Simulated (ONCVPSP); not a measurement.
# Ge: generating and testing an ONCV potential

Task: generate the file, and judge it by its errors in other configurations, its logarithmic derivatives, its ghosts and its cutoff.

The numbers are computed with ONCVPSP 4.0.1.1 (patched build) (LDA (Perdew-Wang 92), scalar-relativistic, spin-unpolarised reference atom).

## 1. Settings

The settings as typed:

```json
{
  "element": "germanium (Ge, Z = 32)",
  "type": "optimised norm-conserving Vanderbilt (ONCV)",
  "frozen core": "[Ne]",
  "valence charge": "22",
  "reference configuration": "3s2 3p6 3d10 4s2 4p2",
  "partial waves": "3s+4s: rc 0.80 bohr, ncon 5, nbas 10, qcut 17.4 1/bohr, 2 projectors; 3p+4p: rc 0.90 bohr, ncon 3, nbas 7, qcut 13.4 1/bohr, 2 projectors; 3d: rc 0.70 bohr, ncon 3, nbas 8, qcut 20.2 1/bohr, 2 projectors, debl 1.9 Ha",
  "local potential": "polynomial inside 0.50 bohr (lpopt 5, dvloc0 1 Ha)",
  "core correction": "Teter function fitted to the true core (icmod 2), fcfact 0.3"
}
```

The outer shells as boxes (Hund's rule for the drawing; the calculation is spin-unpolarised):

```
[Ne] core
3s [↑↓]
3p [↑↓][↑↓][↑↓]
3d [↑↓][↑↓][↑↓][↑↓][↑↓]
4s [↑↓]
4p [↑ ][↑ ][  ]
```

The nodes and maxima of the atom's own shells, from an earlier all-electron run, set the scale for the radii.

All-electron outer shells of the reference configuration (LDA (PZ), scalar-relativistic, ld1.x):

```
shell  level (eV)  outermost node (bohr)  outermost maximum (bohr)
   2s    -1369.45                   0.06                      0.18
   2p    -1198.06                      –                      0.14
   3s     -167.73                   0.26                      0.54
   3p     -115.38                   0.23                      0.54
   3d      -29.55                      –                      0.50
   4s      -11.95                   0.77                      1.73
   4p       -4.05                   0.82                      2.19
```

## 2. Generating the potential

Ge.dat

```
# ATOM AND REFERENCE CONFIGURATION
# atsym  z   nc   nv     iexc    psfile
  Ge 32.00    3    5  -001012      upf
#
#   n    l    f
    1    0    2.00
    2    0    2.00
    2    1    6.00
    3    0    2.00
    3    1    6.00
    3    2   10.00
    4    0    2.00
    4    1    2.00
#
# PSEUDOPOTENTIAL AND OPTIMIZATION
# lmax
    2
#
#   l,   rc,      ep,       ncon, nbas, qcut
    0    0.80    0.00    5   10   17.40
    1    0.90    0.00    3    7   13.40
    2    0.70    0.00    3    8   20.20
#
# LOCAL POTENTIAL
# lloc, lpopt,  rc(5),   dvloc0
    4    5    0.50    1.00
#
# VANDERBILT-KLEINMAN-BYLANDER PROJECTORs
# l, nproj, debl
    0    2    3.60
    1    2    3.10
    2    2    1.90
#
# MODEL CORE CHARGE
# icmod, fcfact, rcfact
    2    0.30    0.90
#
# LOG DERIVATIVE ANALYSIS
# epsh1, epsh2, depsh
   -8.00    5.00    0.04
#
# OUTPUT GRID
# rlmax, drl
    6.00    0.01
#
# TEST CONFIGURATIONS
# ncnf
    4
# nvcnf
#   n    l    f
    5
    3    0    2.00
    3    1    6.00
    3    2   10.00
    4    0    2.00
    4    1    1.00
#
    5
    3    0    2.00
    3    1    6.00
    3    2   10.00
    4    0    2.00
    4    1    0.00
#
    5
    3    0    2.00
    3    1    6.00
    3    2   10.00
    4    0    1.00
    4    1    0.00
#
    5
    3    0    2.00
    3    1    6.00
    3    2   10.00
    4    0    1.00
    4    1    2.00
#
```

Command:

```bash
oncvpsp.x < Ge.dat > Ge.out
```

The output, Ge.out (without the consistency checks and plot data):

```text
ONCVPSP  (Optimized Norm-Conservinng Vanderbilt PSeudopotential)
scalar-relativistic version 4.0.1.1, modified

#   n    l    f        energy (Ha)
    1    0    2.00    -4.0208007E+02
    2    0    2.00    -5.0326278E+01
    2    1    6.00    -4.4027711E+01
    3    0    2.00    -6.1642947E+00
    3    1    6.00    -4.2403417E+00
    3    2   10.00    -1.0862891E+00
    4    0    2.00    -4.3899520E-01
    4    1    2.00    -1.4871438E-01

Reference configufation results
  iterations    27
  all-electron total energy (Ha)   -2.09589946D+03

Begin loop to  construct optimized pseudo wave functions
and semi-local pseudopoentials for all angular momenta

Calculating optimized projector #   1

 for l=   0

    Fraction of norm inside rc  0.795697
    Optimizing pswf for qcut=  17.40 a_B^-1,  ecut= 151.40 Ha
    Residual kinetic energy error=  1.92D-06 Ha

    Energy error per electron        Cutoff
         Ha          eV             Ha
         0.01000     0.27211       88.57
         0.00100     0.02721      109.98
         0.00010     0.00272      126.83
         0.00001     0.00027      140.18

Calculating optimized projector #   2

 for l=   0

    Fraction of norm inside rc  0.036929
    Optimizing pswf for qcut=  17.40 a_B^-1,  ecut= 151.40 Ha
    Residual kinetic energy error=  2.60D-07 Ha

    Energy error per electron        Cutoff
         Ha          eV             Ha
         0.01000     0.27211       66.85
         0.00100     0.02721       92.84
         0.00010     0.00272      113.96
         0.00001     0.00027      130.58

Calculating optimized projector #   1

 for l=   1

    Fraction of norm inside rc  0.844779
    Optimizing pswf for qcut=  13.40 a_B^-1,  ecut=  89.76 Ha
    Residual kinetic energy error=  4.07D-07 Ha

    Energy error per electron        Cutoff
         Ha          eV             Ha
         0.01000     0.27211       48.50
         0.00100     0.02721       60.96
         0.00010     0.00272       71.26
         0.00001     0.00027       79.24

Calculating optimized projector #   2

 for l=   1

    Fraction of norm inside rc  0.021200
    Optimizing pswf for qcut=  13.40 a_B^-1,  ecut=  89.76 Ha
    Residual kinetic energy error=  7.20D-08 Ha

    Energy error per electron        Cutoff
         Ha          eV             Ha
         0.01000     0.27211       32.09
         0.00100     0.02721       46.69
         0.00010     0.00272       59.11
         0.00001     0.00027       69.46

   Wellstate for l =  2  n =  4
     eigenvalue =   0.8137
     asymptotic potential =   1.3137
     half-point radius =  2.9058

Calculating optimized projector #   1

 for l=   2

    Fraction of norm inside rc  0.556484
    Optimizing pswf for qcut=  20.21 a_B^-1,  ecut= 204.15 Ha
    Residual kinetic energy error=  1.41D-05 Ha

    Energy error per electron        Cutoff
         Ha          eV             Ha
         0.01000     0.27211      142.25
         0.00100     0.02721      167.44
         0.00010     0.00272      186.87
         0.00001     0.00027      233.71

Calculating optimized projector #   2

 for l=   2

    Fraction of norm inside rc  0.052237
    Optimizing pswf for qcut=  20.21 a_B^-1,  ecut= 204.15 Ha
    Residual kinetic energy error=  2.48D-06 Ha

    Energy error per electron        Cutoff
         Ha          eV             Ha
         0.01000     0.27211      116.40
         0.00100     0.02721      149.42
         0.00010     0.00272      174.42
         0.00001     0.00027      193.57

Construct Vanderbilt / Kleinmman-Bylander projectors

B matrix Hermiticity error, ll=   0
   1   2    1.0995E-03

  Orthonormal projector coefficients  4.9676E+01  3.9830E+00

B matrix Hermiticity error, ll=   1
   1   2    5.0417E-04

  Orthonormal projector coefficients  2.0750E+01  2.4412E+00

B matrix Hermiticity error, ll=   2
   1   2    3.0186E-04

  Orthonormal projector coefficients -1.5394E+01 -4.6383E+00

Model core correction analysis
  based on d2Exc/dn_idn_j

d2excae - all-electron derivatives

   -4.420613D-02   -4.182274D-02   -3.443920D-02   -3.128367D-03
   -1.445651D-03
   -4.182282D-02   -4.066841D-02   -3.380097D-02   -3.634294D-03
   -1.676353D-03
   -3.443941D-02   -3.380110D-02   -3.243241D-02   -6.296945D-03
   -3.032316D-03
   -3.128354D-03   -3.634231D-03   -6.296516D-03   -2.897478D-02
   -2.278963D-02
   -1.445663D-03   -1.676354D-03   -3.032206D-03   -2.278919D-02
   -2.449923D-02

d2excps - pseudofunction derivatives with no core correction

   -4.684604D-02   -4.448183D-02   -3.941552D-02   -3.342765D-03
   -1.565213D-03
   -4.448192D-02   -4.302224D-02   -3.865930D-02   -3.879534D-03
   -1.796404D-03
   -3.941570D-02   -3.865940D-02   -3.621611D-02   -6.680830D-03
   -3.236899D-03
   -3.342757D-03   -3.879476D-03   -6.680410D-03   -2.899336D-02
   -2.280048D-02
   -1.565227D-03   -1.796409D-03   -3.236794D-03   -2.280004D-02
   -2.450491D-02

rms 2nd derivative error    2.352444E-03

amplitude prefactor, scale prefactor
    7.4629    1.2638

d2excps - pseudofunction derivatives with core correction

   -4.521069D-02   -4.250317D-02   -3.737969D-02   -3.196896D-03
   -1.471557D-03
   -4.250327D-02   -4.042861D-02   -3.608430D-02   -3.699073D-03
   -1.671047D-03
   -3.737989D-02   -3.608440D-02   -3.358563D-02   -6.495741D-03
   -3.113185D-03
   -3.196884D-03   -3.699009D-03   -6.495314D-03   -2.898021D-02
   -2.279186D-02
   -1.471569D-03   -1.671048D-03   -3.113076D-03   -2.279142D-02
   -2.449881D-02

rms 2nd derivative error    1.116312E-03

Pseudoatom total energy -293.688094

Diagnostic tests using Vanderbilt-Kleinman-Bylander pseudopotentials
  1 or more projectors used as specified by nproj input data

   l    rcore       rmatch      e in        delta e   norm test  slope test

   0   0.8016025   0.8259409  -6.1642947  -0.0000502   1.0003005   1.0003392
   0   0.8016025   0.8259409  -0.4389952   0.0000332   1.0001941   1.0001542

   1   0.9034803   0.9309119  -4.2403417  -0.0000166   1.0002665   1.0003060
   1   0.9034803   0.9309119  -0.1487144   0.0000176   1.0001889   1.0001477

   2   0.7027543   0.7240914  -1.0862891  -0.0001010   1.0002262   1.0001266
   2   0.7027543   0.7240914   0.8137109  -0.0001632   1.0005117   1.0005117

 Testing for bound ghosts
   n   l    E NL Schr. Eq   E Basis Diag.   E Cutoff

   1   0       -6.164345       -6.164151    696.83
   2   0       -0.438962        0.207873    696.83

   2   1       -4.240358       -4.240199    273.29
   3   1       -0.148697        0.463353    273.29

   3   2       -1.086390       -1.047658    696.50

 Testing for highly-localized positive-energy ghosts
       l    <radius>/rc     E Basis Diag.   E Cutoff

       0        0.740627       28.322766    696.83  WARNING - GHOST(+)

Test configuration 0

   n   l     f        eae           eps        diff
   1   0  2.0000 -402.08006791
   2   0  2.0000  -50.32627815
   2   1  6.0000  -44.02771123
   3   0  2.0000   -6.16429471   -6.16434493   -5.02D-05
   3   1  6.0000   -4.24034169   -4.24035826   -1.66D-05
   3   2 10.0000   -1.08628908   -1.08639005   -1.01D-04
   4   0  2.0000   -0.43899520   -0.43896200    3.32D-05
   4   1  2.0000   -0.14871438   -0.14869676    1.76D-05

    Total energies and differences
      AE_ref= -2.09589946D+03  AE_tst= -2.09589946D+03  dif=  0.00D+00
      PS_ref= -2.93688094D+02  PS_tst= -2.93688094D+02  dif= -4.55D-13
      PSP excitation error=  4.55D-13

Test configuration 1

   n   l     f        eae           eps        diff
   1   0  2.0000 -402.41701054
   2   0  2.0000  -50.66024650
   2   1  6.0000  -44.36208384
   3   0  2.0000   -6.49803710   -6.49801748    1.96D-05
   3   1  6.0000   -4.57407500   -4.57400907    6.59D-05
   3   2 10.0000   -1.41913436   -1.41926892   -1.35D-04
   4   0  2.0000   -0.74021131   -0.74016027    5.10D-05
   4   1  1.0000   -0.42146137   -0.42142699    3.44D-05

    Total energies and differences
      AE_ref= -2.09589946D+03  AE_tst= -2.09561905D+03  dif=  2.80D-01
      PS_ref= -2.93688094D+02  PS_tst= -2.93407669D+02  dif=  2.80D-01
      PSP excitation error= -1.26D-05

Test configuration 2

   n   l     f        eae           eps        diff
   1   0  2.0000 -402.82842097
   2   0  2.0000  -51.06508515
   2   1  6.0000  -44.76777488
   3   0  2.0000   -6.90192104   -6.90176498    1.56D-04
   3   1  6.0000   -4.97785661   -4.97762911    2.27D-04
   3   2 10.0000   -1.82088312   -1.82109735   -2.14D-04
   4   0  2.0000   -1.08894223   -1.08886213    8.01D-05

    Total energies and differences
      AE_ref= -2.09589946D+03  AE_tst= -2.09504172D+03  dif=  8.58D-01
      PS_ref= -2.93688094D+02  PS_tst= -2.92830309D+02  dif=  8.58D-01
      PSP excitation error= -4.66D-05

Test configuration 3

   n   l     f        eae           eps        diff
   1   0  2.0000 -403.35892087
   2   0  2.0000  -51.58296644
   2   1  6.0000  -45.28677520
   3   0  2.0000   -7.41979906   -7.41945497    3.44D-04
   3   1  6.0000   -5.49515852   -5.49465145    5.07D-04
   3   2 10.0000   -2.33293259   -2.33327263   -3.40D-04
   4   0  1.0000   -1.50292907   -1.50280101    1.28D-04

    Total energies and differences
      AE_ref= -2.09589946D+03  AE_tst= -2.09374760D+03  dif=  2.15D+00
      PS_ref= -2.93688094D+02  PS_tst= -2.91536143D+02  dif=  2.15D+00
      PSP excitation error= -8.61D-05

Test configuration 4

   n   l     f        eae           eps        diff
   1   0  2.0000 -402.48252724
   2   0  2.0000  -50.72345673
   2   1  6.0000  -44.42519182
   3   0  2.0000   -6.56306034   -6.56305027    1.01D-05
   3   1  6.0000   -4.63885205   -4.63874652    1.06D-04
   3   2 10.0000   -1.48214712   -1.48229259   -1.45D-04
   4   0  1.0000   -0.77633679   -0.77628735    4.94D-05
   4   1  2.0000   -0.44986798   -0.44983150    3.65D-05

    Total energies and differences
      AE_ref= -2.09589946D+03  AE_tst= -2.09529644D+03  dif=  6.03D-01
      PS_ref= -2.93688094D+02  PS_tst= -2.93085049D+02  dif=  6.03D-01
      PSP excitation error= -1.76D-05
```

Wall time 5.2 s (1 thread of Neoverse-V1, shared host).

All-electron and pseudo partial waves u(r) = r·R(r), from the program's wave files:

| r (bohr) | 3s AE | 3s PS | 3d AE | 3d PS |
| --- | --- | --- | --- | --- |
| 0.045 | 0.2454 | 0.0115 | 0.0262 | 0.0069 |
| 0.090 | -0.4330 | 0.0459 | 0.1331 | 0.0502 |
| 0.135 | -0.7537 | 0.1209 | 0.3010 | 0.1532 |
| 0.180 | -0.6513 | 0.2443 | 0.4906 | 0.3181 |
| 0.225 | -0.3045 | 0.4123 | 0.6722 | 0.5249 |
| 0.270 | 0.1263 | 0.6113 | 0.8288 | 0.7415 |
| 0.315 | 0.5383 | 0.8212 | 0.9533 | 0.9343 |
| 0.360 | 0.8793 | 1.0199 | 1.0444 | 1.0789 |
| 0.405 | 1.1313 | 1.1878 | 1.1046 | 1.1660 |
| 0.450 | 1.2966 | 1.3119 | 1.1384 | 1.2014 |
| 0.495 | 1.3859 | 1.3860 | 1.1502 | 1.1985 |
| 0.540 | 1.4141 | 1.4112 | 1.1447 | 1.1735 |
| 0.585 | 1.3966 | 1.3947 | 1.1262 | 1.1388 |
| 0.630 | 1.3459 | 1.3451 | 1.0980 | 1.1012 |
| 0.675 | 1.2731 | 1.2727 | 1.0629 | 1.0629 |
| 0.720 | 1.1868 | 1.1865 | 1.0231 | 1.0229 |
| 0.765 | 1.0935 | 1.0932 | 0.9803 | 0.9801 |
| 0.810 | 0.9981 | 0.9978 | 0.9358 | 0.9356 |
| 0.855 | 0.9039 | 0.9036 | 0.8907 | 0.8905 |
| 0.900 | 0.8133 | 0.8130 | 0.8456 | 0.8454 |
| 0.945 | 0.7278 | 0.7275 | 0.8012 | 0.8010 |
| 0.990 | 0.6482 | 0.6480 | 0.7578 | 0.7576 |
| 1.035 | 0.5750 | 0.5749 | 0.7157 | 0.7155 |
| 1.080 | 0.5083 | 0.5082 | 0.6750 | 0.6749 |
| 1.125 | 0.4481 | 0.4479 | 0.6361 | 0.6359 |
| 1.170 | 0.3939 | 0.3938 | 0.5988 | 0.5987 |

Densities times 4π (e/bohr³); a dash where the program caps the true core:

| r (bohr) | pseudo valence | true core | model core |
| --- | --- | --- | --- |
| 0.045 | 2.442 | – | 1034 |
| 0.135 | 30.87 | – | 718.9 |
| 0.225 | 96.94 | 566.1 | 337.7 |
| 0.315 | 150.6 | 106.3 | 99.92 |
| 0.405 | 150.7 | 17.74 | 15.83 |
| 0.495 | 116.9 | 2.803 | 0.7798 |
| 0.585 | 80.01 | 0.4353 | 0.007431 |
| 0.675 | 51.83 | 0.06723 | 0.01211 |
| 0.765 | 32.57 | 0.01041 | 0.0001015 |
| 0.855 | 20.19 | 0.001611 | 0.0008138 |
| 0.945 | 12.6 | 0.0002523 | 1.935e-06 |
| 1.035 | 8.036 | 3.993e-05 | 0.0001006 |
| 1.125 | 5.293 | 6.344e-06 | 1.144e-06 |

## 3. Transferability, from the output's test configurations

Excitation and ionisation energies from 3s2 3p6 3d10 4s2 4p2, with the error of the potential.

```tsv
valence configuration	charge	ΔE all-electron (eV)	error AE − PS (meV)
3s2 3p6 3d10 4s2 4p1	+1	7.630	-0.3
3s2 3p6 3d10 4s2 4p0	+2	23.340	-1.3
3s2 3p6 3d10 4s1 4p0	+3	58.555	-2.3
3s2 3p6 3d10 4s1 4p2	+1	16.409	-0.5
```

## 4. Logarithmic derivatives

Taken from the files of the generation run. The phase is arctan(r·R′/R) of the radial function R, unwrapped, with energies in Ha. A pole is an energy at which the radial function vanishes at the test radius. The pseudo phase is shifted by a multiple of π to meet the all-electron one at the reference energy. Levels narrower than the energy grid can be missing from the poles. The last column is the largest difference on the grid between −0.5 and +0.5 Ha.

```tsv
channel	radius (bohr)	reference (Ha)	poles AE	poles PS	window around the reference with phases within 0.05 rad (Ha)	largest difference near zero (rad)
s	0.81	-0.44	-1.78	-1.78	the whole range	0.000
p	0.91	-0.15	-1.82	-1.82	the whole range	0.000
d	0.71	-1.09	4.58	4.58	the whole range	0.000
```

Phases (rad) along the scan:

| E (Ha) | p AE | p PS | d AE | d PS |
| --- | --- | --- | --- | --- |
| -7.96 | 0.744 | 0.744 | 0.856 | 0.856 |
| -7.24 | 0.482 | 0.482 | 0.772 | 0.772 |
| -6.52 | 0.042 | 0.042 | 0.662 | 0.662 |
| -5.80 | -0.516 | -0.516 | 0.518 | 0.518 |
| -5.08 | -0.947 | -0.947 | 0.328 | 0.328 |
| -4.36 | -1.203 | -1.203 | 0.085 | 0.085 |
| -3.64 | -1.359 | -1.359 | -0.198 | -0.198 |
| -2.92 | -1.462 | -1.462 | -0.483 | -0.483 |
| -2.20 | -1.538 | -1.538 | -0.733 | -0.733 |
| -1.48 | -1.597 | -1.597 | -0.932 | -0.932 |
| -0.76 | -1.647 | -1.647 | -1.084 | -1.084 |
| -0.04 | -1.693 | -1.693 | -1.200 | -1.200 |
| 0.68 | -1.736 | -1.736 | -1.290 | -1.290 |
| 1.40 | -1.780 | -1.780 | -1.363 | -1.363 |
| 2.12 | -1.827 | -1.827 | -1.422 | -1.422 |
| 2.84 | -1.880 | -1.880 | -1.473 | -1.473 |
| 3.56 | -1.942 | -1.942 | -1.517 | -1.517 |
| 4.28 | -2.019 | -2.019 | -1.556 | -1.556 |
| 5.00 | -2.119 | -2.119 | -1.591 | -1.591 |

## 5. Convergence and ghost test

From the same output: the cutoffs (Ha) at which the residual kinetic energy of the hardest occupied pseudo-wave falls to 1 and 0.1 mHa per electron are 167 Ha and 187 Ha.

The program's own ghost test: no bound ghost flagged; GHOST(+) flagged for s at 770.7 eV.

Cutoff (Ha) at which the first wave of each channel reaches a given error (Ha per electron):

| error | s | p | d |
| --- | --- | --- | --- |
| 1.0e-02 | 88.6 | 48.5 | 142.3 |
| 3.2e-03 | 99.6 | 55.0 | 155.5 |
| 1.0e-03 | 110.0 | 61.0 | 167.4 |
| 3.2e-04 | 118.9 | 66.4 | 178.0 |
| 1.0e-04 | 126.8 | 71.3 | 186.9 |
| 3.2e-05 | 134.0 | 75.6 | 196.5 |
| 1.0e-05 | 140.2 | 79.2 | 233.7 |

## 6. Outcome

```
                                                quantity                               value
  cutoffs for 1 and 0.1 mHa per electron, occupied waves                   167 Ha and 187 Ha
                                            bound ghosts                          none found
                                          GHOST(+) flags                         s at 771 eV
                            largest test error (AE − PS)  -2.3 meV, for 3s2 3p6 3d10 4s1 4p0
largest phase difference near zero energy, channels read                           0.000 rad
 rms error of d²Exc/dn², without and with the model core                   2.35 and 1.12 mHa
```

The worst unpolarised test, 3s2 3p6 3d10 4s1 4p0, is off by 2.3 meV on 58.6 eV; by total energies transferability rates as very good. The potential is very hard: the looser tolerance needs 167 Ha. At the looser tolerance the 3d wave is the slowest; 3s needs 110 Ha. The program's ghost test flags no bound state. Near zero energy the phases of the channels with partial waves agree within 0.001 rad. The program also flags highly localised states, GHOST(+) (s). These are tests on the free atom; a crystal test is still owed.
